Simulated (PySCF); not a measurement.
# FGeH₃S: core binding energies at several levels of theory, part 2 of 2

PySCF 2.14.0. Atoms count from 0. The steps go on from the part before.

## (8) Core-electron binding energies: SCAN, X2C

What the job is given:

```
{"job": {"kind": "xps", "basis": "pcX-1"}, "charge": 0, "multiplicity": 1}
F     -0.747376     1.277294     0.580993
Ge    -0.528236    -0.291739    -0.145943
S      1.648017    -0.414780    -0.574635
H     -1.364046    -0.315720    -1.433232
H     -0.979329    -1.325186     0.896073
H      1.848780     0.762765     0.057999
```

Level: delta-SCF UKS SCAN, pcX-1 on the ionised atom, pcseg-1 elsewhere, spin-free X2C.

Output:

```text
ground state, core basis on atom 0 (F), 84 functions
  cycle   1  E = -2594.77806349  |g| = 6.95e-01
  cycle   2  E = -2594.46412975  |g| = 1.55e+00
  cycle   3  E = -2594.85393220  |g| = 1.36e-01
  cycle   4  E = -2594.85772079  |g| = 7.03e-02
  cycle   5  E = -2594.85912541  |g| = 1.54e-02
  cycle   6  E = -2594.85918135  |g| = 4.82e-03
  cycle   7  E = -2594.85918558  |g| = 9.55e-04
  cycle   8  E = -2594.85918445  |g| = 2.12e-04
  E(ground) = -2595.00241054 Eh
hole in F 1s of atom 0
  cycle   1  E = -2568.53796798  |g| = 2.58e+00
  cycle   2  E = -2568.22682093  |g| = 2.18e+00
  cycle   3  E = -2569.26545991  |g| = 5.05e-01
  cycle   4  E = -2569.29406982  |g| = 4.24e-01
  cycle   5  E = -2569.42696919  |g| = 4.52e-02
  cycle   6  E = -2569.42834321  |g| = 1.66e-02
  cycle   7  E = -2569.42854819  |g| = 4.65e-03
  cycle   8  E = -2569.42856648  |g| = 1.08e-03
  cycle   9  E = -2569.42856430  |g| = 2.44e-04
  E(ion) = -2569.57901312 Eh   <S^2> = 0.7564   hole on atom = 1.000   binding energy = 691.806 eV
ground state, core basis on atom 2 (S), 96 functions
  cycle   1  E = -2595.00580178  |g| = 2.64e-01
  cycle   2  E = -2595.00526228  |g| = 7.52e-02
  cycle   3  E = -2595.00387632  |g| = 1.17e-01
  cycle   4  E = -2595.00630468  |g| = 1.05e-02
  cycle   5  E = -2595.00633014  |g| = 5.68e-03
  cycle   6  E = -2595.00633862  |g| = 4.37e-04
  E(ground) = -2595.13100946 Eh
hole in S 1s of atom 2
  cycle   1  E = -2502.75817056  |g| = 5.07e+00
  cycle   2  E = -2503.19057404  |g| = 2.09e+00
  cycle   3  E = -2503.60135693  |g| = 8.81e-01
  cycle   4  E = -2503.87882781  |g| = 4.70e-01
  cycle   5  E = -2503.94637413  |g| = 2.21e-01
  cycle   6  E = -2503.96511780  |g| = 3.04e-02
  cycle   7  E = -2503.96543861  |g| = 1.02e-02
  cycle   8  E = -2503.96549786  |g| = 2.51e-03
  cycle   9  E = -2503.96550172  |g| = 4.53e-04
  E(ion) = -2504.08349928 Eh   <S^2> = 0.7513   hole on atom = 1.000   binding energy = 2477.529 eV
hole in S 2p of atom 2
  cycle   1  E = -2588.31564683  |g| = 1.51e+00
  cycle   2  E = -2588.31412363  |g| = 1.19e+00
  cycle   3  E = -2588.70081678  |g| = 3.31e-01
  cycle   4  E = -2588.73405458  |g| = 2.07e-01
  cycle   5  E = -2588.74713096  |g| = 5.61e-02
  cycle   6  E = -2588.74861460  |g| = 1.22e-02
  cycle   7  E = -2588.74869453  |g| = 3.62e-03
  cycle   8  E = -2588.74870524  |g| = 7.22e-04
  cycle   9  E = -2588.74870421  |g| = 2.81e-04
  E(ion) = -2588.88157401 Eh   <S^2> = 0.7528   hole on atom = 1.001   binding energy = 170.056 eV
  2p3/2 = 169.846 eV   2p1/2 = 171.092 eV
```

Wall time 2.4 s (1 thread of AMD EPYC 9R45, shared host); peak memory 0.43 GiB.

Binding energies by hole, beside the orbital energy of the ground state; the difference holds orbital relaxation and, for a density functional, its self-interaction error:

```csv
hole,stands for,environment,ΔSCF (eV; 2p as the shell's mean),−ε (eV),⟨S²⟩
F1s on F0,F0,fluorine bonded to Ge,691.81,665.7,0.756
S1s on S2,S2,"sulfur bonded to Ge, H",2477.53,2415.2,0.751
S2p on S2,S2,"sulfur bonded to Ge, H",170.26,158.4,0.753
```

With the spin-orbit splitting: S2 2p3/2 169.85, 2p1/2 171.09 eV. The table gives each 2p level as the mean over the whole 2p shell (two parts 2p3/2, one part 2p1/2), which differs a little from the single hole in the log.

## (9) Core holes by ΔSCF: SCAN, X2C

Same as in step 8 but for these lines:

```diff
@@ -1,2 +1,2 @@
-{"job": {"kind": "xps", "basis": "pcX-1"}, "charge": 0, "multiplicity": 1}
+{"job": {"kind": "xps", "basis": "def2-TZVP"}, "charge": 0, "multiplicity": 1}
 F     -0.747376     1.277294     0.580993
```

With the program's defaults for keys left out, this is: delta-SCF UKS SCAN, def2-TZVP on the ionised atom, pcseg-1 elsewhere, spin-free X2C.

Output:

```text
ground state, core basis on atom 0 (F), 91 functions
  cycle   1  E = -2594.83347181  |g| = 6.98e-01
  cycle   2  E = -2594.47284255  |g| = 1.64e+00
  cycle   3  E = -2594.91312019  |g| = 1.41e-01
  cycle   4  E = -2594.91734338  |g| = 7.16e-02
  cycle   5  E = -2594.91890687  |g| = 1.27e-02
  cycle   6  E = -2594.91895383  |g| = 3.68e-03
  cycle   7  E = -2594.91895794  |g| = 8.89e-04
  cycle   8  E = -2594.91895567  |g| = 2.30e-04
  E(ground) = -2595.06132091 Eh
hole in F 1s of atom 0
  cycle   1  E = -2568.58604118  |g| = 2.46e+00
  cycle   2  E = -2568.33034269  |g| = 1.93e+00
  cycle   3  E = -2569.28757469  |g| = 5.35e-01
  cycle   4  E = -2569.35613330  |g| = 3.86e-01
  cycle   5  E = -2569.46401519  |g| = 5.44e-02
  cycle   6  E = -2569.46590040  |g| = 1.53e-02
  cycle   7  E = -2569.46607490  |g| = 4.99e-03
  cycle   8  E = -2569.46609160  |g| = 1.01e-03
  cycle   9  E = -2569.46609248  |g| = 2.54e-04
  E(ion) = -2569.61637230 Eh   <S^2> = 0.7561   hole on atom = 1.000   binding energy = 692.392 eV
ground state, core basis on atom 2 (S), 93 functions
  cycle   1  E = -2594.89444394  |g| = 9.66e-02
  cycle   2  E = -2594.89107347  |g| = 1.68e-01
  cycle   3  E = -2594.89608233  |g| = 1.65e-02
  cycle   4  E = -2594.89613362  |g| = 7.34e-03
  cycle   5  E = -2594.89614819  |g| = 9.64e-04
  cycle   6  E = -2594.89614793  |g| = 3.21e-04
  E(ground) = -2595.02337149 Eh
hole in S 1s of atom 2
  cycle   1  E = -2502.62724090  |g| = 3.44e+00
  cycle   2  E = -2502.92430453  |g| = 1.71e+00
  cycle   3  E = -2503.37896805  |g| = 7.94e-01
  cycle   4  E = -2503.66255445  |g| = 3.28e-01
  cycle   5  E = -2503.68973121  |g| = 1.71e-01
  cycle   6  E = -2503.70156769  |g| = 2.44e-02
  cycle   7  E = -2503.70183564  |g| = 7.74e-03
  cycle   8  E = -2503.70186971  |g| = 7.08e-04
  cycle   9  E = -2503.70186691  |g| = 4.29e-04
  E(ion) = -2503.82392332 Eh   <S^2> = 0.7512   hole on atom = 1.000   binding energy = 2481.663 eV
hole in S 2p of atom 2
  cycle   1  E = -2588.19817635  |g| = 1.46e+00
  cycle   2  E = -2588.17732662  |g| = 1.10e+00
  cycle   3  E = -2588.55875993  |g| = 3.77e-01
  cycle   4  E = -2588.61161476  |g| = 1.99e-01
  cycle   5  E = -2588.62370127  |g| = 5.27e-02
  cycle   6  E = -2588.62510018  |g| = 1.28e-02
  cycle   7  E = -2588.62518463  |g| = 3.57e-03
  cycle   8  E = -2588.62519314  |g| = 5.30e-04
  cycle   9  E = -2588.62519473  |g| = 1.98e-04
  E(ion) = -2588.76091458 Eh   <S^2> = 0.7531   hole on atom = 1.001   binding energy = 170.410 eV
  2p3/2 = 170.185 eV   2p1/2 = 171.407 eV
```

It took 2.7 s on 1 thread of AMD EPYC 9R45, shared host; peak memory 0.43 GiB.

The holes in one table. −ε is the ground-state orbital energy:

```csv
hole,stands for,environment,ΔSCF (eV; 2p as the shell's mean),−ε (eV),⟨S²⟩
F1s on F0,F0,fluorine bonded to Ge,692.39,666.2,0.756
S1s on S2,S2,"sulfur bonded to Ge, H",2481.66,2416.4,0.751
S2p on S2,S2,"sulfur bonded to Ge, H",170.59,158.6,0.753
```

With the spin-orbit splitting: S2 2p3/2 170.18, 2p1/2 171.41 eV. The table gives each 2p level as the mean over the whole 2p shell (two parts 2p3/2, one part 2p1/2), which differs a little from the single hole in the log.

## (10) X-ray photoelectron lines: SCAN, non-relativistic

Same as in step 9 but for these lines:

```diff
@@ -1,2 +1,2 @@
-{"job": {"kind": "xps", "basis": "def2-TZVP"}, "charge": 0, "multiplicity": 1}
+{"job": {"kind": "xps", "x2c": false}, "charge": 0, "multiplicity": 1}
 F     -0.747376     1.277294     0.580993
```

Level: delta-SCF UKS SCAN, pcX-2 on the ionised atom, pcseg-1 elsewhere, non-relativistic.

Output:

```text
ground state, core basis on atom 0 (F), 105 functions
  cycle   1  E = -2576.54919604  |g| = 7.27e-01
  cycle   2  E = -2576.18633712  |g| = 1.66e+00
  cycle   3  E = -2576.63357179  |g| = 1.53e-01
  cycle   4  E = -2576.63804905  |g| = 7.94e-02
  cycle   5  E = -2576.63982690  |g| = 1.58e-02
  cycle   6  E = -2576.63988926  |g| = 4.84e-03
  cycle   7  E = -2576.63989677  |g| = 1.07e-03
  cycle   8  E = -2576.63989225  |g| = 2.89e-04
  E(ground) = -2576.78104961 Eh
hole in F 1s of atom 0
  cycle   1  E = -2550.33299660  |g| = 2.58e+00
  cycle   2  E = -2550.11364557  |g| = 2.19e+00
  cycle   3  E = -2551.11739392  |g| = 4.49e-01
  cycle   4  E = -2551.11572092  |g| = 4.07e-01
  cycle   5  E = -2551.23667194  |g| = 3.86e-02
  cycle   6  E = -2551.23768986  |g| = 1.54e-02
  cycle   7  E = -2551.23786953  |g| = 4.34e-03
  cycle   8  E = -2551.23788213  |g| = 1.01e-03
  cycle   9  E = -2551.23788074  |g| = 2.49e-04
  E(ion) = -2551.38657870 Eh   <S^2> = 0.7568   hole on atom = 1.000   binding energy = 691.019 eV
ground state, core basis on atom 2 (S), 116 functions
  cycle   1  E = -2576.62632024  |g| = 9.51e-02
  cycle   2  E = -2576.62332201  |g| = 1.61e-01
  cycle   3  E = -2576.62761535  |g| = 1.76e-02
  cycle   4  E = -2576.62766278  |g| = 5.71e-03
  cycle   5  E = -2576.62767342  |g| = 1.39e-03
  cycle   6  E = -2576.62767249  |g| = 3.71e-04
  E(ground) = -2576.75334393 Eh
hole in S 1s of atom 2
  cycle   1  E = -2484.67229218  |g| = 5.03e+00
  cycle   2  E = -2485.06921086  |g| = 2.11e+00
  cycle   3  E = -2485.48072424  |g| = 9.07e-01
  cycle   4  E = -2485.78450687  |g| = 4.75e-01
  cycle   5  E = -2485.85270686  |g| = 2.29e-01
  cycle   6  E = -2485.87249767  |g| = 3.57e-02
  cycle   7  E = -2485.87290817  |g| = 1.29e-02
  cycle   8  E = -2485.87299069  |g| = 3.22e-03
  cycle   9  E = -2485.87299479  |g| = 5.12e-04
  cycle  10  E = -2485.87299537  |g| = 1.90e-04
  E(ion) = -2485.99050451 Eh   <S^2> = 0.7514   hole on atom = 1.000   binding energy = 2469.783 eV
hole in S 2p of atom 2
  cycle   1  E = -2569.93792939  |g| = 1.52e+00
  cycle   2  E = -2569.92394209  |g| = 1.20e+00
  cycle   3  E = -2570.32187875  |g| = 3.43e-01
  cycle   4  E = -2570.35764447  |g| = 2.13e-01
  cycle   5  E = -2570.37113520  |g| = 6.19e-02
  cycle   6  E = -2570.37283035  |g| = 1.70e-02
  cycle   7  E = -2570.37297047  |g| = 4.90e-03
  cycle   8  E = -2570.37298313  |g| = 7.64e-04
  cycle   9  E = -2570.37298437  |g| = 2.49e-04
  E(ion) = -2570.50630265 Eh   <S^2> = 0.7531   hole on atom = 1.001   binding energy = 169.991 eV
  2p3/2 = 169.757 eV   2p1/2 = 170.986 eV
```

Run time: 3 s. Hardware: 1 thread of AMD EPYC 9R45, shared host; peak memory 0.43 GiB.

Binding energies by hole, beside the orbital energy of the ground state; the difference holds orbital relaxation and, for a density functional, its self-interaction error:

| hole | stands for | environment | ΔSCF (eV; 2p as the shell's mean) | −ε (eV) | ⟨S²⟩ |
| --- | --- | --- | --- | --- | --- |
| F1s on F0 | F0 | fluorine bonded to Ge | 691.02 | 665.5 | 0.757 |
| S1s on S2 | S2 | sulfur bonded to Ge, H | 2469.78 | 2407.9 | 0.751 |
| S2p on S2 | S2 | sulfur bonded to Ge, H | 170.17 | 158.5 | 0.753 |

With the spin-orbit splitting: S2 2p3/2 169.76, 2p1/2 170.99 eV. The table gives each 2p level as the mean over the whole 2p shell (two parts 2p3/2, one part 2p1/2), which differs a little from the single hole in the log.

## (11) What came out

The summary covers parts 1 to 2.

| quantity | value |
| --- | --- |
| point group | C1 |
| rotational constants (main isotopes) | 11.37, 3.46, 2.75 GHz |
| F1s binding energies, SCAN/pcX-2 | F0 691.62 eV |
| S1s binding energies, SCAN/pcX-2 | S2 2477.50 eV |
| S2p binding energies, SCAN/pcX-2 | S2 170.13 eV |
| F1s binding energies, B3LYP/pcX-2 | F0 691.30 eV |
| S1s binding energies, B3LYP/pcX-2 | S2 2475.40 eV |
| S2p binding energies, B3LYP/pcX-2 | S2 169.83 eV |
| F1s binding energies, PBE0/pcX-2 | F0 690.69 eV |
| S1s binding energies, PBE0/pcX-2 | S2 2474.76 eV |
| S2p binding energies, PBE0/pcX-2 | S2 169.64 eV |
| F1s binding energies, PBE/pcX-2 | F0 690.47 eV |
| S1s binding energies, PBE/pcX-2 | S2 2473.37 eV |
| S2p binding energies, PBE/pcX-2 | S2 169.22 eV |
| F1s binding energies, HF/pcX-2 | F0 690.74 eV |
| S1s binding energies, HF/pcX-2 | S2 2478.50 eV |
| S2p binding energies, HF/pcX-2 | S2 169.62 eV |
| F1s binding energies, SCAN/pcX-1 | F0 691.81 eV |
| S1s binding energies, SCAN/pcX-1 | S2 2477.53 eV |
| S2p binding energies, SCAN/pcX-1 | S2 170.26 eV |
| F1s binding energies, SCAN/def2-TZVP | F0 692.39 eV |
| S1s binding energies, SCAN/def2-TZVP | S2 2481.66 eV |
| S2p binding energies, SCAN/def2-TZVP | S2 170.59 eV |
| F1s binding energies, SCAN/pcX-2, non-relativistic | F0 691.02 eV |
| S1s binding energies, SCAN/pcX-2, non-relativistic | S2 2469.78 eV |
| S2p binding energies, SCAN/pcX-2, non-relativistic | S2 170.17 eV |

The start of the PBE0/def2-SVP relaxation was shaken at random by about 0.01 Å, so part of the energy gained, and of the first lengths quoted, undoes that. The optimisation took 3 steps and gained 0.081 eV; among the close pairs (by a distance rule), Ge1–H3 changed most, from 1.487 to 1.535 Å. No frequency check was run at this level, so the end point may be a saddle.
